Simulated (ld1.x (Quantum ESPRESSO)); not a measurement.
**Fr: generating and testing a PAW potential**

Do these settings give a usable potential? It is generated, then checked for transferability, scattering, ghosts and hardness.

The numbers are computed with ld1.x (Quantum ESPRESSO) 7.5 (PBE, scalar-relativistic, spin-unpolarised reference atom).

## Step 1: The design

The settings as typed:

```
element                 : francium (Fr, Z = 87)
type                    : PAW
frozen core             : [Xe] 4f14 5d10
valence charge          : 9
reference configuration : 6s2 6p6 7s1 7p0
partial waves           : 6s (bound): rcut 2.25, rcutus 2.40 bohr; 7s (bound): rcut 2.25, rcutus 2.40 bohr; 6p (bound): rcut 3.10, rcutus 3.70 bohr; 7p (bound, empty): rcut 3.10, rcutus 3.70 bohr; 6d channel at -0.1 Ry: rcut 2.60, rcutus 3.05 bohr; 6d channel at 0.7 Ry: rcut 2.60, rcutus 3.05 bohr
local potential         : all-electron potential smoothed inside 2.05 bohr (lloc = -1)
core correction         : a·sin(br)/r model core inside 1.30 bohr
augmentation charge     : GAUSS, radius 2.50 bohr
```

The nodes and maxima of the atom's own shells, from an earlier all-electron run, set the scale for the radii.

All-electron outer shells of the reference configuration (PBE, scalar-relativistic, ld1.x):

| shell | level (eV) | outermost node (bohr) | outermost maximum (bohr) |
| --- | --- | --- | --- |
| 5d | -57.62 | 0.47 | 0.90 |
| 6s | -28.45 | 0.88 | 1.58 |
| 6p | -12.21 | 1.01 | 1.93 |
| 7s | -2.17 | 2.12 | 4.58 |
| 7p | -0.61 | 2.81 | 7.00 |
| 6d | -0.22 | 1.29 | 4.81 |

## Step 2: Generation

Fr.in

```
 &input
   title='Fr', zed=87., rel=1, dft='PBE', iswitch=3,
   config='[Rn] 6d-2 7s1 7p0',
   nld=3, rlderiv=4.00, eminld=-4.0, emaxld=5.0, deld=0.02
 /
 &inputp
   pseudotype=3, lpaw=.true., tm=.true., lloc=-1, rcloc=2.05,
   nlcc=.true., rcore=1.30,
   which_augfun='GAUSS', rmatch_augfun=2.50,
   file_pseudopw='Fr.UPF', file_wfcaegen='ae.wfc', file_wfcncgen='nc.wfc', file_beta='beta', file_chi='chi', file_wfcusgen='us.wfc'
 /
6
6S  1  0   2.00   0.00  2.25  2.40  0.0
7S  2  0   1.00   0.00  2.25  2.40  0.0
6P  2  1   6.00   0.00  3.10  3.70  0.0
7P  3  1   0.00   0.00  3.10  3.70  0.0
6D  3  2  -2.00  -0.10  2.60  3.05  0.0
6D  3  2  -2.00   0.70  2.60  3.05  0.0
 &test
   configts(1)='6s2 6p6 7s1 7p0'
 /
```

Started as:

```sh
$ ld1.x < Fr.in > Fr.out
```

Output in Fr.out (without the banner and most projector matrices):

```text
     Program LD1 v.7.5
     --------------------------- All-electron run ----------------------------

     Fr
     scalar relativistic calculation

     atomic number is 87.00
     dft =PBE   lsd =0 sic =0 latt =0  beta=0.20 tr2=1.0E-14
     Exchange-correlation= PBE
                           (   1   4   3   4   0   0   0)
     mesh =1287 r(mesh) = 100.39294 a.u. xmin = -7.00 dx = 0.01250
     1 Ry =  13.60569312 eV, c = 137.03599908

     n l     nl                  e(Ry)          e(Ha)          e(eV)
     1 0     1S 1( 2.00)     -7454.2557     -3727.1278   -101420.3152
     2 0     2S 1( 2.00)     -1363.6448      -681.8224    -18553.3321
     2 1     2P 1( 6.00)     -1152.1225      -576.0612    -15675.4247
     3 0     3S 1( 2.00)      -336.3703      -168.1851     -4576.5508
     3 1     3P 1( 6.00)      -276.7859      -138.3930     -3765.8646
     4 0     4S 1( 2.00)       -81.3830       -40.6915     -1107.2723
     4 1     4P 1( 6.00)       -61.8903       -30.9452      -842.0611
     3 2     3D 1(10.00)      -220.7715      -110.3858     -3003.7498
     5 0     5S 1( 2.00)       -16.3009        -8.1504      -221.7846
     5 1     5P 1( 6.00)       -10.5502        -5.2751      -143.5433
     4 2     4D 1(10.00)       -40.8189       -20.4095      -555.3701
     6 0     6S 1( 2.00)        -2.0914        -1.0457       -28.4553
     5 2     5D 1(10.00)        -4.2350        -2.1175       -57.6198
     4 3     4F 1(14.00)       -17.9464        -8.9732      -244.1736
     6 1     6P 1( 6.00)        -0.8972        -0.4486       -12.2075
     7 0     7S 1( 1.00)        -0.1594        -0.0797        -2.1693
     7 1     7P 1( 0.00)        -0.0445        -0.0223        -0.6055

     final scf error:  1.7E-15 reached in  26 iterations

     Etot =  -48517.208602 Ry,  -24258.604301 Ha, -660110.251427 eV

     Ekin =   55907.774861 Ry,   27953.887430 Ha,  760664.027947 eV
     Encl = -121919.753412 Ry,  -60959.876706 Ha,-1658802.750551 eV
     Eh   =   18350.519882 Ry,    9175.259941 Ha,  249671.542161 eV
     Exc  =    -855.749933 Ry,    -427.874967 Ha,  -11643.070984 eV

     normalization and overlap integrals

     s(1S/1S) =  1.000000  <r> =   0.0148  <r2> =    0.0003  r(max) =   0.0090
     s(2S/2S) =  1.000000  <r> =   0.0622  <r2> =    0.0046  r(max) =   0.0528
     s(2P/2P) =  1.000000  <r> =   0.0572  <r2> =    0.0040  r(max) =   0.0443
     s(3S/3S) =  1.000000  <r> =   0.1604  <r2> =    0.0295  r(max) =   0.1491
     s(3P/3P) =  1.000000  <r> =   0.1635  <r2> =    0.0310  r(max) =   0.1491
     s(4S/4S) =  1.000000  <r> =   0.3501  <r2> =    0.1382  r(max) =   0.3317
     s(4P/4P) =  1.000000  <r> =   0.3751  <r2> =    0.1597  r(max) =   0.3531
     s(3D/3D) =  1.000000  <r> =   0.1484  <r2> =    0.0258  r(max) =   0.1220
     s(5S/5S) =  1.000000  <r> =   0.7497  <r2> =    0.6284  r(max) =   0.7023
     s(5P/5P) =  1.000000  <r> =   0.8475  <r2> =    0.8070  r(max) =   0.7859
     s(4D/4D) =  1.000000  <r> =   0.3914  <r2> =    0.1764  r(max) =   0.3576
     s(6S/6S) =  1.000000  <r> =   1.7622  <r2> =    3.4830  r(max) =   1.5826
     s(5D/5D) =  1.000000  <r> =   1.0341  <r2> =    1.2213  r(max) =   0.9018
     s(4F/4F) =  1.000000  <r> =   0.3972  <r2> =    0.1863  r(max) =   0.3156
     s(6P/6P) =  1.000000  <r> =   2.2592  <r2> =    5.7989  r(max) =   1.9330
     s(7S/7S) =  1.000000  <r> =   5.5138  <r2> =   34.7146  r(max) =   4.5795
     s(7P/7P) =  1.000000  <r> =   8.5605  <r2> =   84.0923  r(max) =   7.0048

     ------------------------ End of All-electron run ------------------------

     --------------------- Generating PAW atomic setup --------------------

      Generating local potential from pseudized AE potential:
      Matching radius rcloc =   2.0500

      Local pseudo, rcloc= 2.032 Estimated cut-off energy=     6.06 Ry

      Computing core charge for nlcc:

       r > 1.31 : true rho core
       r < 1.31 : rho core = a sin(br)/r    a=  14.48  b=   2.03

      Integrated core pseudo-charge :  12.36
      Wfc-us  6S rcutus= 2.421  Estimated cut-off energy=     9.03 Ry
      Wfc-us  7S rcutus= 2.421  Estimated cut-off energy=    16.84 Ry
      Wfc-us  6P rcutus= 3.703  Estimated cut-off energy=     6.26 Ry
      Wfc-us  7P rcutus= 3.703  Estimated cut-off energy=    11.60 Ry
      Wfc-us  6D rcutus= 3.032  Estimated cut-off energy=    11.69 Ry
      Wfc-us  6D rcutus= 3.032  Estimated cut-off energy=    13.19 Ry

     Required augmentation: GAUSS   radius:    2.500000
     Message from routine us2paw:
     GAUSS augmentation functions are ususally harder than BESSEL; use BESSEL instead unless you have discontinuity in local potential

     Estimated PAW energy = -885.424004 Ryd

     The PAW screened D coefficients
     8.23732     2.42898     0.00000     0.00000     0.00000     0.00000
     2.42898     0.72684     0.00000     0.00000     0.00000     0.00000
     0.00000     0.00000     0.45367     0.58274     0.00000     0.00000
     0.00000     0.00000     0.58274     0.32620     0.00000     0.00000
     0.00000     0.00000     0.00000     0.00000     0.14364     0.17626
     0.00000     0.00000     0.00000     0.00000     0.17626     0.22223

     The PAW descreened D coefficients (US)
     2.52167     0.71788     0.00000     0.00000     0.00000     0.00000
     0.71788     0.20325     0.00000     0.00000     0.00000     0.00000
     0.00000     0.00000     2.26690    -0.33058     0.00000     0.00000
     0.00000     0.00000    -0.33058    -0.43976     0.00000     0.00000
     0.00000     0.00000     0.00000     0.00000     0.01963     0.03520
     0.00000     0.00000     0.00000     0.00000     0.03520     0.06186

     ------------------- End of pseudopotential generation -------------------

     [... the all-electron block is printed once more ...]


     Computing logarithmic derivative in   4.01630
     Computing logarithmic derivative in   4.01630
     Computing the partial wave expansion
     R is outside the sphere for l=    0 j= 0.00
     R is outside the sphere for l=    0 j= 0.00
     R is outside the sphere for l=    1 j= 0.00
     R is outside the sphere for l=    1 j= 0.00
     R is outside the sphere for l=    2 j= 0.00
     R is outside the sphere for l=    2 j= 0.00

     ---------------------- Testing the pseudopotential ----------------------

     Fr
     scalar relativistic calculation

     atomic number is 87.00   valence charge is  9.00
     dft = SLA  PW   PBX  PBC   lsd =0 sic =0 latt =0  beta=0.20 tr2=1.0E-14
     mesh =1287 r(mesh) = 100.39294 xmin = -7.00 dx = 0.01250

     n l     nl             e AE (Ry)        e PS (Ry)    De AE-PS (Ry)
     1 0     6S   1( 2.00)       -2.09143       -2.09141       -0.00001
     2 1     6P   1( 6.00)       -0.89723       -0.89722       -0.00001
     2 0     7S   1( 1.00)       -0.15944       -0.15944       -0.00000
     3 1     7P   1( 0.00)       -0.04450       -0.04450       -0.00000

     eps = 7.6E-16  iter =  6

     Etot =  -48517.208602 Ry,  -24258.604301 Ha, -660110.251427 eV
     Etotps =  -885.424002 Ry,    -442.712001 Ha,  -12046.807254 eV

     Ekin =      85.660752 Ry,      42.830376 Ha,    1165.473903 eV
     Encl =    -145.853389 Ry,     -72.926695 Ha,   -1984.436454 eV
     Ehrt =      30.518622 Ry,      15.259311 Ha,     415.227011 eV
     Ecxc =    -855.749987 Ry,    -427.874994 Ha,  -11643.071714 eV
     (Ecc =     -19.568683 Ry,      -9.784341 Ha,    -266.245494 eV)

     ---------------------- End of pseudopotential test ----------------------
```

Run time: 5.2 s. Hardware: 1 thread, shared host. (Generation and the later configuration tests together.)

Partial waves on a coarse radial grid (AE all-electron, PS pseudo):

```tsv
r (bohr)	7s AE	7s PS	6p AE	6p PS
0.185	-0.0126	-0.0971	0.0085	0.0128
0.370	-0.0247	-0.1849	0.1491	0.0503
0.555	0.1267	-0.2551	-0.2940	0.1092
0.740	0.0833	-0.3020	-0.3675	0.1846
0.925	-0.0470	-0.3229	-0.1379	0.2705
1.110	-0.1563	-0.3178	0.1696	0.3600
1.295	-0.2092	-0.2895	0.4336	0.4460
1.480	-0.2091	-0.2422	0.6175	0.5223
1.665	-0.1707	-0.1808	0.7242	0.5836
1.850	-0.1088	-0.1103	0.7689	0.6261
2.035	-0.0353	-0.0350	0.7686	0.6481
2.220	0.0412	0.0414	0.7383	0.6494
2.405	0.1153	0.1153	0.6895	0.6318
2.590	0.1836	0.1836	0.6310	0.5984
2.775	0.2445	0.2445	0.5687	0.5534
2.960	0.2972	0.2972	0.5067	0.5012
3.145	0.3419	0.3419	0.4474	0.4462
3.330	0.3787	0.3787	0.3923	0.3923
3.515	0.4085	0.4085	0.3421	0.3421
3.700	0.4318	0.4318	0.2970	0.2970
3.885	0.4494	0.4494	0.2569	0.2569
4.070	0.4619	0.4619	0.2216	0.2216
4.255	0.4701	0.4701	0.1907	0.1907
4.440	0.4744	0.4744	0.1638	0.1638
4.625	0.4755	0.4755	0.1404	0.1404
4.810	0.4737	0.4737	0.1202	0.1202
```

## Step 3: Configuration tests

Fr.test.in

```
 &input
   title='Fr', zed=87., rel=1, dft='PBE', iswitch=2,
   config='[Rn] 6d-2 7s1 7p0'
 /
 &test
   file_pseudo='Fr.UPF', nconf=6,
   configts(1)='6s2 6p6 7s1 7p0',
   configts(2)='6s2 6p6 7s0 7p0',
   configts(3)='6s2 6p6 7s0.5 7p0',
   configts(4)='6s2 6p6 7s0 7p1',
   configts(5)='6s1 6p6 7s1 7p0',
   configts(6)='6s2 6p5 7s1 7p0'
 /
```

Started as:

```sh
$ ld1.x < Fr.test.in > Fr.test.out
```

Fr.test.out, the pseudopotential blocks:

```text
     ---------------------- Testing the pseudopotential ----------------------

     Fr
     scalar relativistic calculation

     atomic number is 87.00   valence charge is  9.00
     dft =SLA  PW   PBX  PBC   lsd =0 sic =0 latt =0  beta=0.20 tr2=1.0E-14
     mesh =1287 r(mesh) = 100.39294 xmin = -7.00 dx = 0.01250

     n l     nl             e AE (Ry)        e PS (Ry)    De AE-PS (Ry)
     1 0     6S   1( 2.00)       -2.09143       -2.09141       -0.00001
     2 1     6P   1( 6.00)       -0.89723       -0.89722       -0.00001
     2 0     7S   1( 1.00)       -0.15944       -0.15944       -0.00000
     3 1     7P   1( 0.00)       -0.04450       -0.04450       -0.00000

     eps = 7.7E-16  iter =  6

     Etot =  -48517.208602 Ry,  -24258.604301 Ha, -660110.251427 eV
     Etotps =  -885.424002 Ry,    -442.712001 Ha,  -12046.807254 eV

     Ekin =      85.660752 Ry,      42.830376 Ha,    1165.473903 eV
     Encl =    -145.853389 Ry,     -72.926695 Ha,   -1984.436454 eV
     Ehrt =      30.518622 Ry,      15.259311 Ha,     415.227011 eV
     Ecxc =    -855.749987 Ry,    -427.874994 Ha,  -11643.071714 eV
     (Ecc =     -19.568683 Ry,      -9.784341 Ha,    -266.245494 eV)

     ---------------------- End of pseudopotential test ----------------------

     ---------------------- Testing the pseudopotential ----------------------

     Fr
     [...]
     n l     nl             e AE (Ry)        e PS (Ry)    De AE-PS (Ry)
     1 0     6S   1( 2.00)       -2.47981       -2.47880       -0.00101
     2 1     6P   1( 6.00)       -1.27992       -1.27944       -0.00048
     2 0     7S   1( 0.00)       -0.43689       -0.43683       -0.00006
     3 1     7P   1( 0.00)       -0.24530       -0.24621        0.00091

     eps = 6.0E-15  iter = 12

     Etot =  -48516.911994 Ry,  -24258.455997 Ha, -660106.215867 eV
     Etotps =  -885.127419 Ry,    -442.563710 Ha,  -12042.772039 eV
     dEtot_ae =       0.296608 Ry
     dEtot_ps =       0.296583 Ry,   Delta E=       0.000025 Ry

     [...]
     ---------------------- End of pseudopotential test ----------------------

     ---------------------- Testing the pseudopotential ----------------------

     Fr
     [...]
     n l     nl             e AE (Ry)        e PS (Ry)    De AE-PS (Ry)
     1 0     6S   1( 2.00)       -2.27376       -2.27334       -0.00042
     2 1     6P   1( 6.00)       -1.07753       -1.07732       -0.00020
     2 0     7S   1( 0.50)       -0.29443       -0.29439       -0.00004
     3 1     7P   1( 0.00)       -0.14746       -0.14754        0.00009

     eps = 5.8E-15  iter = 10

     Etot =  -48517.095869 Ry,  -24258.547934 Ha, -660108.717608 eV
     Etotps =  -885.311274 Ry,    -442.655637 Ha,  -12045.273518 eV
     dEtot_ae =       0.112734 Ry
     dEtot_ps =       0.112728 Ry,   Delta E=       0.000006 Ry

     [...]
     ---------------------- End of pseudopotential test ----------------------

     ---------------------- Testing the pseudopotential ----------------------

     Fr
     [...]
     n l     nl             e AE (Ry)        e PS (Ry)    De AE-PS (Ry)
     1 0     6S   1( 2.00)       -2.20047       -2.19962       -0.00085
     2 1     6P   1( 6.00)       -1.00254       -1.00192       -0.00063
     2 0     7S   1( 0.00)       -0.21564       -0.21542       -0.00022
     3 1     7P   1( 1.00)       -0.09354       -0.09348       -0.00006

     eps = 3.1E-15  iter = 13

     Etot =  -48517.090508 Ry,  -24258.545254 Ha, -660108.644678 eV
     Etotps =  -885.305995 Ry,    -442.652998 Ha,  -12045.201693 eV
     dEtot_ae =       0.118094 Ry
     dEtot_ps =       0.118007 Ry,   Delta E=       0.000087 Ry

     [...]
     ---------------------- End of pseudopotential test ----------------------
```

2 tests gave no usable energy difference (6s1 6p6 7s1 7p0; 6s2 6p5 7s1 7p0); the test run stopped with "negative rho".

Energies count from the reference configuration 6s2 6p6 7s1 7p0; the error is all-electron less pseudo.

```csv
valence configuration,charge,ΔE all-electron (eV),error AE − PS (meV)
6s2 6p6 7s0 7p0,+1,4.036,+0.3
6s2 6p6 7s0.5 7p0,+0.5,1.534,+0.1
6s2 6p6 7s0 7p1,0,1.607,+1.2
```

## Step 4: Scattering by logarithmic derivatives

Taken from the files of the generation run. The phase is arctan(r·u′/u) with u = r·R, unwrapped, with energies in Ry. A pole is an energy at which the radial function vanishes at the test radius. The pseudo phase is shifted by a multiple of π to meet the all-electron one at the reference energy. Levels narrower than the energy grid can be missing from the poles. Left out: p, where the overlap operator is not positive , so their phases aren't trusted. The last column is the largest difference on the grid between −1 and +1 Ry.

| channel | radius (bohr) | reference (Ry) | poles AE | poles PS | window around the reference with phases within 0.05 rad (Ry) | largest difference near zero (rad) |
| --- | --- | --- | --- | --- | --- | --- |
| s | 4.02 | -0.16 | -2.07, 1.23 | -2.07, 1.17, 1.66 | below 1.4 | 0.003 |
| d | 4.02 | -0.10 | 0.67, 3.91 | 0.67, 3.68 | below 2.0 | 0.000 |

Phases (rad) along the scan:

```tsv
E (Ry)	s AE	s PS	d AE	d PS
-4.00	1.437	1.437	1.445	1.445
-3.52	1.426	1.426	1.437	1.437
-3.04	1.412	1.412	1.426	1.426
-2.56	1.389	1.389	1.413	1.413
-2.08	-1.531	-1.531	1.394	1.394
-1.60	-1.782	-1.782	1.368	1.368
-1.12	-1.847	-1.847	1.323	1.323
-0.64	-1.985	-1.985	1.227	1.227
-0.16	-2.616	-2.616	0.781	0.781
0.32	-4.294	-4.295	-1.315	-1.315
0.80	-4.612	-4.615	-1.620	-1.620
1.28	-4.722	-4.738	-1.775	-1.775
1.76	-4.798	-7.897	-2.123	-2.131
2.24	-4.888	-7.994	-3.969	-4.013
2.72	-5.090	-8.142	-4.502	-4.519
3.20	-6.390	-8.826	-4.627	-4.643
3.68	-7.532	-10.544	-4.689	-4.713
4.16	-7.711	-10.817	-4.735	-4.783
4.64	-7.782	-10.906	-4.779	-4.960
```

## Step 5: Plane-wave convergence, by spherical Bessel functions

This step uses the generator's waves and projectors in a separate script. Basis: spherical Bessel functions vanishing at 20 bohr, q² up to the cutoff; potential fixed at the reference.

No cutoffs are read. The overlap operator is not positive in p (lowest eigenvalue -0.340), so the test is not defined there. The ghost test is not conclusive.

## Step 6: Outcome

| quantity | value |
| --- | --- |
| cutoffs | not determined |
| bound ghosts | not determined |
| largest test error (AE − PS) | +1.2 meV, for 6s2 6p6 7s0 7p1 (2 tests unsolved) |
| largest phase difference near zero energy, channels read | 0.003 rad |
| lowest eigenvalue of the overlap (Bessel basis) | -0.340 (p) |

The overlap operator is not positive definite in p, so a plane-wave run would break down once the basis is large enough. By total energies transferability is very good where solved: the largest error is 1.2 meV on 1.6 eV, for 6s2 6p6 7s0 7p1. The test run broke off, so later configurations gave nothing; the verdict rests on few tests. No cutoffs are read. Ghosts could not be judged. Near zero energy the phases of the channels with partial waves that could be evaluated agree within 0.003 rad. The pseudo curves have a pole with no partner nearby in the atom's: s at 1.66 Ry. At positive energy that is a spurious or a displaced resonance. These are tests on the free atom; a crystal test is still owed.
